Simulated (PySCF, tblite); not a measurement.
**C₄H₈ClFGeO, a solvent cluster: infrared bands, NMR shifts, interaction energy and electronic excitations**

Wanted: the infrared bands, NMR shifts, interaction energy and electronic excitations for `FC1=C(Cl)[CH2][GeH2][CH2]1` with `O`.

Computed with tblite 0.8.0 and PySCF 2.14.0; each step states its level. No surroundings beyond the atoms listed, unless a continuum is named. Atoms count from 0, parts from 1.

## (1) The system as given

16 atoms, charge 0, multiplicity 1; geometry: rigid parts in contact. Parts: 1 = atoms 0–12, `FC1=C(Cl)[CH2][GeH2][CH2]1`, charge 0; 2 = atoms 13–15, `O`, charge 0.

## (2) Search for minima with GFN2-xTB

Job settings and geometry (Å):

```
{"job": {"kind": "dock", "xc": "GFN2-xTB", "basis": "xTB"}, "charge": 0, "multiplicity": 1, "parts": [{"atoms": "0-12", "charge": 0, "multiplicity": 1}, {"atoms": "13-15", "charge": 0, "multiplicity": 1}]}
F     -2.048245    -0.530826     1.631744
C     -1.003622    -0.286728     0.812858
C     -0.043140    -1.180214     0.610266
Cl    -0.045433    -2.733497     1.375603
C      1.096027    -0.865635    -0.305449
Ge     0.661670     0.969229    -0.923105
C     -0.998656     1.052430     0.151786
H      2.040769    -0.930413     0.235331
H      1.141449    -1.597131    -1.112852
H      1.680236     2.004997    -0.543728
H      0.427092     1.083315    -2.401756
H     -1.001113     1.837926     0.908886
H     -1.907034     1.176545    -0.439584
O     -1.118988     3.339188    -2.130391
H     -0.924340     4.224923    -1.817814
H     -0.626437     3.210281    -2.943267
```

With the program's defaults for keys left out, this is: GFN2-xTB search for minima from random contacts, gas phase.

On the command line:

```sh
$ OMP_NUM_THREADS=1 python cluster_run.py task.json out
```

One launch serves the whole session: the jobs run in the order shown.

The program printed:

```text
step      E/eV     max force
  0    -758.66700    0.436
  1    -758.67104    0.298
  2    -758.67858    0.257
  3    -758.68205    0.255
  4    -758.69066    0.407
  5    -758.69920    0.447
  6    -758.71103    0.376
  7    -758.72517    0.369
  8    -758.73705    0.268
  9    -758.74535    0.278
 10    -758.73821    0.998
 11    -758.75206    0.136
 12    -758.75449    0.114
 13    -758.76178    0.249
 14    -758.76435    0.146
 15    -758.76811    0.159
 16    -758.77017    0.099
 17    -758.77148    0.163
 18    -758.77321    0.109
 19    -758.77422    0.092
 20    -758.77521    0.069
 21    -758.77596    0.100
 22    -758.77724    0.111
 23    -758.77804    0.078
 24    -758.77851    0.070
 25    -758.77885    0.055
 26    -758.77924    0.051
 27    -758.78040    0.061
 28    -758.78090    0.058
 29    -758.78157    0.064
 30    -758.78220    0.081
 31    -758.78344    0.097
 32    -758.78500    0.114
 33    -758.78652    0.085
 34    -758.78758    0.072
 35    -758.78838    0.091
 36    -758.78920    0.088
 37    -758.79016    0.078
 38    -758.79107    0.068
 39    -758.79179    0.068
 40    -758.79228    0.055
 41    -758.79260    0.042
 42    -758.79283    0.041
 43    -758.79305    0.033
 44    -758.79329    0.034
 45    -758.79353    0.039
 46    -758.79378    0.045
 47    -758.79404    0.040
 48    -758.79427    0.033
 49    -758.79446    0.029
 50    -758.79462    0.030
 51    -758.79476    0.033
 52    -758.79495    0.033
 53    -758.79517    0.029
 54    -758.79538    0.024
 55    -758.79551    0.031
 56    -758.79559    0.024
 57    -758.79564    0.048
 58    -758.79573    0.027
 59    -758.79590    0.025
 60    -758.79618    0.033
 61    -758.79637    0.036
 62    -758.79662    0.038
 63    -758.79690    0.049
 64    -758.79672    0.164
 65    -758.79724    0.037
 66    -758.79735    0.028
 67    -758.79754    0.027
 68    -758.79758    0.031
 69    -758.79767    0.030
 70    -758.79773    0.016
 71    -758.79776    0.015
 72    -758.79780    0.016
 73    -758.79783    0.018
 74    -758.79787    0.019
 75    -758.79791    0.013

distinct minima (kcal/mol above the one taken): 0.00
binding energy -8.897 kcal/mol
```

The steps of the relaxation:

```csv
step,energy from step 0 (eV),largest force (eV/Å)
0,0.0000,0.4354
3,-0.0150,0.2553
6,-0.0440,0.3766
9,-0.0784,0.2785
12,-0.0875,0.1140
15,-0.1011,0.1583
18,-0.1062,0.1085
21,-0.1090,0.0997
24,-0.1115,0.0694
27,-0.1134,0.0600
30,-0.1152,0.0812
33,-0.1195,0.0847
36,-0.1222,0.0878
39,-0.1248,0.0673
42,-0.1258,0.0406
45,-0.1265,0.0382
48,-0.1273,0.0325
51,-0.1278,0.0330
54,-0.1284,0.0241
57,-0.1286,0.0484
60,-0.1292,0.0336
63,-0.1299,0.0489
66,-0.1304,0.0280
69,-0.1307,0.0300
72,-0.1308,0.0162
75,-0.1309,0.0122
```

Close pairs (by a distance rule), those that changed most:

```csv
bond,before (Å),after (Å),change (Å)
C4–Ge5,1.984,1.997,+0.013
C1–C6,1.493,1.489,-0.004
F0–C1,1.350,1.354,+0.004
Ge5–H10,1.501,1.497,-0.004
C2–Cl3,1.732,1.735,+0.004
C2–C4,1.495,1.491,-0.004
Ge5–C6,1.980,1.978,-0.002
Ge5–H9,1.501,1.499,-0.002
```

Contacts between the parts in the structure taken on (a selection, picked against the atoms' radii; other short pairs can be missing):

```csv
atoms,distance (Å),kind (by distance and angle),angle (°)
Ge5···O13,2.74,tetrel bond,170
```

## (3) Harmonic vibrations: GFN2-xTB

Job settings and geometry (Å):

```
{"job": {"kind": "ir", "xc": "GFN2-xTB", "basis": "xTB"}, "charge": 0, "multiplicity": 1, "parts": [{"atoms": "0-12", "charge": 0, "multiplicity": 1}, {"atoms": "13-15", "charge": 0, "multiplicity": 1}]}
F     -2.079878    -0.546633     1.602900
C     -1.035042    -0.285599     0.782412
C     -0.027806    -1.134865     0.630747
Cl     0.035807    -2.653222     1.468809
C      1.103657    -0.795344    -0.279654
Ge     0.527437     0.942666    -1.076981
C     -1.085163     1.018436     0.065346
H      2.027224    -0.725714     0.296566
H      1.248402    -1.597337    -1.003794
H      1.543109     2.020264    -0.841349
H      0.273335     0.811196    -2.546618
H     -1.066956     1.838586     0.783636
H     -2.016796     1.105348    -0.492230
O     -0.662109     3.240761    -1.963993
H     -0.770289     4.031221    -1.431407
H     -0.684697     3.504628    -2.885863
```

Method: GFN2-xTB harmonic vibrations, gas phase.

The program printed:

```text
mode    cm-1     km/mol
  1      26.0     14.99
  2      37.5      3.85
  3      78.8      2.84
  4      91.8     12.34
  5     137.6    246.66
  6     154.5      2.84
  7     165.1     18.62
  8     191.8      7.94
  9     199.0     65.61
 10     267.4     12.40
 11     294.1      0.32
 12     315.8     18.87
 13     413.6     22.66
 14     451.5      1.01
 15     489.1      7.51
 16     592.6      0.49
 17     613.7     41.46
 18     643.2     16.82
 19     655.0     75.71
 20     692.2     51.62
 21     740.8    134.61
 22     780.3      2.03
 23     828.7    251.57
 24     933.6    102.95
 25    1073.3      3.40
 26    1095.7      8.06
 27    1104.2     51.02
 28    1141.0      2.98
 29    1188.9     74.94
 30    1220.8     77.45
 31    1437.8      5.69
 32    1450.2      5.62
 33    1506.6    151.32
 34    1722.2     20.03
 35    1975.6    283.55
 36    2044.6    461.18
 37    2954.8     21.33
 38    2960.1     18.44
 39    2980.2     16.98
 40    2989.7     21.63
 41    3630.7     14.26
 42    3638.3     39.65
```

The strongest bands and the atoms that carry them:

```csv
cm⁻¹,km/mol,atoms
138,246.7,"H14 51 %, H15 28 %, O13 19 %"
741,134.6,"H12 18 %, H11 17 %, C6 16 %, C4 11 %"
829,251.6,"H10 50 %, H9 47 %"
1507,151.3,"H14 46 %, H15 46 %"
1976,283.6,"H9 61 %, H10 38 %"
2045,461.2,"H10 61 %, H9 37 %"
```

Strongest bands of the parts alone (cm⁻¹, km/mol): part 1: 836 (236), 1972 (235), 2035 (431); part 2: 1539 (133), 3644 (7), 3652 (17). Tight-binding stretches of bonds to Ge, As and heavier atoms can be hundreds of cm⁻¹ off.

On forming the cluster at 298.15 K and 1 atm (harmonic, kcal/mol): zero-point energy +1.18, all enthalpy terms beyond the electronic energy +1.44, −TΔS +7.74.

## (4) Shielding tensors: PBE0/pcSseg-1

Settings changed since step 3:

```diff
@@ -1,2 +1,2 @@
-{"job": {"kind": "ir", "xc": "GFN2-xTB", "basis": "xTB"}, "charge": 0, "multiplicity": 1, "parts": [{"atoms": "0-12", "charge": 0, "multiplicity": 1}, {"atoms": "13-15", "charge": 0, "multiplicity": 1}]}
+{"job": {"kind": "nmr", "xc": "PBE0", "basis": "pcSseg-1"}, "charge": 0, "multiplicity": 1, "parts": [{"atoms": "0-12", "charge": 0, "multiplicity": 1}, {"atoms": "13-15", "charge": 0, "multiplicity": 1}]}
 F     -2.079878    -0.546633     1.602900
```

Method: GIAO PBE0/pcSseg-1 NMR shielding, non-relativistic, gas phase.

The program printed:

```text
coarse grid: 64712 points
cycle   1  E = -2868.2864894219  dE =  3.305e-01  |g| = 1.145e+00  |ddm| = 3.819e+00
cycle   2  E = -2868.1935156020  dE =  9.297e-02  |g| = 1.338e+00  |ddm| = 1.495e+00
cycle   3  E = -2868.4339661127  dE = -2.405e-01  |g| = 1.419e-01  |ddm| = 9.522e-01
cycle   4  E = -2868.4367180510  dE = -2.752e-03  |g| = 6.407e-02  |ddm| = 1.353e-01
cycle   5  E = -2868.4372978330  dE = -5.798e-04  |g| = 1.210e-02  |ddm| = 5.805e-02
cycle   6  E = -2868.4373231864  dE = -2.535e-05  |g| = 4.501e-03  |ddm| = 1.542e-02
cycle   7  E = -2868.4373267873  dE = -3.601e-06  |g| = 1.341e-03  |ddm| = 4.945e-03
final grid: 135408 points
cycle   8  E = -2868.4373664117  dE =  8.524e-07  |g| = 2.339e-03  |ddm| = 3.917e-03
cycle   9  E = -2868.4373631202  dE =  3.292e-06  |g| = 4.309e-03  |ddm| = 6.183e-03
cycle  10  E = -2868.4373677819  dE = -4.662e-06  |g| = 1.959e-04  |ddm| = 4.068e-03
cycle  11  E = -2868.4373677894  dE = -7.532e-09  |g| = 3.825e-05  |ddm| = 2.166e-04
cycle  12  E = -2868.4373677896  dE = -2.406e-10  |g| = 6.413e-06  |ddm| = 3.780e-05
converged SCF energy = -2868.4373677896

GIAO shielding tensors (ppm)
atom      isotropic    diamagn.    paramagn.     s11        s22        s33       span
  0 F      272.950     472.217    -199.268    164.367    276.656    377.825    213.458
  1 C       21.485     249.101    -227.616    -64.677     55.188     73.944    138.621
  2 C       64.203     257.414    -193.211     -5.770     96.636    101.743    107.512
  3 Cl     745.290    1145.777    -400.486    540.972    737.188    957.711    416.739
  4 C      164.230     249.365     -85.135    141.356    158.437    192.897     51.541
  5 Ge    1488.495    2753.674   -1265.180   1449.468   1468.880   1547.136     97.668
  6 C      168.598     255.484     -86.886    146.802    161.040    197.952     51.150
  7 H       29.809      29.828      -0.019     24.707     28.733     35.986     11.279
  8 H       29.942      29.775       0.167     24.710     29.001     36.114     11.404
  9 H       27.270      29.243      -1.973     19.993     23.329     38.487     18.495
 10 H       27.500      29.662      -2.162     20.072     23.768     38.659     18.587
 11 H       29.609      30.787      -1.178     24.585     28.234     36.008     11.423
 12 H       29.485      30.105      -0.620     24.174     28.338     35.944     11.770
 13 O      314.889     387.123     -72.234    280.392    328.453    335.822     55.430
 14 H       30.576      28.282       2.294     22.110     26.271     43.346     21.236
 15 H       30.416      28.107       2.309     22.253     24.917     44.080     21.827

== part 1 alone, relaxed ==
coarse grid: 54584 points
cycle   1  E = -2792.0158487843  dE =  3.025e-01  |g| = 9.627e-01  |ddm| = 3.597e+00
cycle   2  E = -2791.9723782354  dE =  4.347e-02  |g| = 1.058e+00  |ddm| = 1.195e+00
cycle   3  E = -2792.0978653792  dE = -1.255e-01  |g| = 1.343e-01  |ddm| = 7.755e-01
cycle   4  E = -2792.1001757618  dE = -2.310e-03  |g| = 6.161e-02  |ddm| = 1.352e-01
cycle   5  E = -2792.1007182862  dE = -5.425e-04  |g| = 7.718e-03  |ddm| = 5.210e-02
cycle   6  E = -2792.1007295883  dE = -1.130e-05  |g| = 3.555e-03  |ddm| = 1.228e-02
cycle   7  E = -2792.1007322170  dE = -2.629e-06  |g| = 1.212e-03  |ddm| = 4.232e-03
final grid: 113456 points
cycle   8  E = -2792.1007694077  dE =  7.442e-07  |g| = 2.129e-03  |ddm| = 3.346e-03
cycle   9  E = -2792.1007665725  dE =  2.835e-06  |g| = 3.971e-03  |ddm| = 5.620e-03
cycle  10  E = -2792.1007705565  dE = -3.984e-06  |g| = 1.534e-04  |ddm| = 3.712e-03
cycle  11  E = -2792.1007705609  dE = -4.450e-09  |g| = 3.440e-05  |ddm| = 1.805e-04
cycle  12  E = -2792.1007705611  dE = -1.955e-10  |g| = 4.704e-06  |ddm| = 3.031e-05
converged SCF energy = -2792.1007705611

GIAO shielding tensors (ppm)
atom      isotropic    diamagn.    paramagn.     s11        s22        s33       span
  0 F      270.242     471.594    -201.352    163.094    272.359    375.274    212.181
  1 C       21.579     249.053    -227.474    -64.950     54.667     75.021    139.971
  2 C       65.250     257.209    -191.959     -5.433     98.713    102.469    107.901
  3 Cl     742.884    1145.417    -402.533    534.294    742.906    951.452    417.159
  4 C      166.319     249.616     -83.296    142.916    159.149    196.893     53.977
  5 Ge    1492.055    2753.859   -1261.804   1446.695   1464.050   1565.421    118.726
  6 C      171.683     254.336     -82.653    154.038    164.854    196.156     42.119
  7 H       29.613      29.348       0.266     24.315     28.422     36.102     11.787
  8 H       29.618      29.348       0.270     24.318     28.432     36.105     11.787
  9 H       27.498      28.414      -0.916     21.310     21.420     39.763     18.453
 10 H       27.499      28.416      -0.917     21.318     21.417     39.761     18.443
 11 H       29.541      29.483       0.058     24.597     27.005     37.021     12.424
 12 H       29.544      29.481       0.063     24.595     27.010     37.028     12.432

== part 2 alone, relaxed ==
coarse grid: 2328 points
cycle   1  E = -76.2434210421  dE = -2.806e-03  |g| = 6.485e-01  |ddm| = 1.204e+00
cycle   2  E = -76.1930706992  dE =  5.035e-02  |g| = 8.513e-01  |ddm| = 7.416e-01
cycle   3  E = -76.3169831746  dE = -1.239e-01  |g| = 2.341e-02  |ddm| = 4.312e-01
cycle   4  E = -76.3170727121  dE = -8.954e-05  |g| = 2.852e-03  |ddm| = 1.038e-02
cycle   5  E = -76.3170738703  dE = -1.158e-06  |g| = 3.159e-04  |ddm| = 1.258e-03
final grid: 21952 points
cycle   6  E = -76.3318735887  dE = -7.151e-06  |g| = 2.965e-03  |ddm| = 6.091e-03
cycle   7  E = -76.3318726550  dE =  9.338e-07  |g| = 3.764e-03  |ddm| = 3.074e-03
cycle   8  E = -76.3318749213  dE = -2.266e-06  |g| = 9.241e-05  |ddm| = 1.755e-03
cycle   9  E = -76.3318749229  dE = -1.554e-09  |g| = 5.262e-06  |ddm| = 5.409e-05
cycle  10  E = -76.3318749229  dE = -6.196e-12  |g| = 7.038e-07  |ddm| = 3.892e-06
converged SCF energy = -76.3318749229

GIAO shielding tensors (ppm)
atom      isotropic    diamagn.    paramagn.     s11        s22        s33       span
  0 O      336.099     384.128     -48.029    311.428    340.239    356.629     45.201
  1 H       30.860      30.792       0.068     23.646     25.079     43.856     20.210
  2 H       30.862      30.796       0.066     23.647     25.080     43.860     20.212
```

Run time: 53 s. Hardware: 1 thread of AMD EPYC 9R45, shared host; peak memory 0.9 GiB.

Shifts follow as δ = σ(reference) − σ, with reference shieldings (ppm) from runs at the same level and on the same kind of geometry: 1H TMS 31.72, 13C TMS 186.9, 19F CFCl3 170.9, 17O H2O 336.1, 73Ge GeMe4 1331, 35Cl HCl 950. The references are single molecules in the gas phase, so shifts against H2O, NH3, PH3, H3PO4 or CFCl3 are not on the usual liquid scales and can be off by tens of ppm.

```csv
atoms,environment,σ (ppm),δ (ppm)
C1,"carbon bonded to 2 C, F",21.5,165.4
C2,"carbon bonded to 2 C, Cl",64.2,122.7
C4,"carbon bonded to C, Ge, 2 H",164.2,22.7
C6,"carbon bonded to C, Ge, 2 H",168.6,18.3
H9,hydrogen on a germanium bonded to 2 C,27.27,4.45
H10,hydrogen on a germanium bonded to 2 C,27.50,4.22
H12,"hydrogen on a carbon bonded to C, Ge",29.49,2.23
H11,"hydrogen on a carbon bonded to C, Ge",29.61,2.11
H7,"hydrogen on a carbon bonded to C, Ge",29.81,1.91
H8,"hydrogen on a carbon bonded to C, Ge",29.94,1.78
H15,hydrogen on an oxygen,30.42,1.30
H14,hydrogen on an oxygen,30.58,1.14
F0,fluorine bonded to C,272.9,-102.0
Cl3,chlorine bonded to C,745,204
Ge5,"germanium bonded to 2 C, 2 H",1488,-158
O13,oxygen bonded to 2 H,314.9,21.2
```

The run also stored atomic charges by several schemes (e):

```csv
atoms,Mulliken,IAO,Hirshfeld,ESP fit
F0,-0.28,-0.27,-0.09,-0.21
C1,0.39,0.26,0.06,0.22
C2,-0.35,-0.07,-0.02,-0.03
Cl3,-0.07,-0.04,-0.06,-0.08
C4,-0.35,-0.52,-0.17,-0.65
Ge5,0.50,0.68,0.34,0.51
C6,-0.46,-0.53,-0.16,-0.13
O13,-0.43,-0.68,-0.25,-0.87
```

Mayer bond orders: F0–C1 0.96, C1–C2 1.66, C2–Cl3 1.09, C2–C4 0.99, C4–Ge5 0.88, Ge5–C6 0.92, C6–C1 1.05.

Ring of atoms C1, C2, C4, Ge5, C6: NICS(0) -5.4, NICS(1) -2.9, NICS(1)zz 1.3 ppm (means of both faces).

What binding changes (parts relaxed alone, same level, their own basis):

```csv
atom,σ alone (ppm),σ in the cluster,shift on binding (ppm)
O13,336.10,314.89,+21.21
Ge5,1492.06,1488.49,+3.56
C6,171.68,168.60,+3.08
F0,270.24,272.95,-2.71
Cl3,742.88,745.29,-2.41
H15,30.86,30.42,+0.45
H8,29.62,29.94,-0.32
H14,30.86,30.58,+0.28
H9,27.50,27.27,+0.23
```

(Continued in part 2 of 3.)
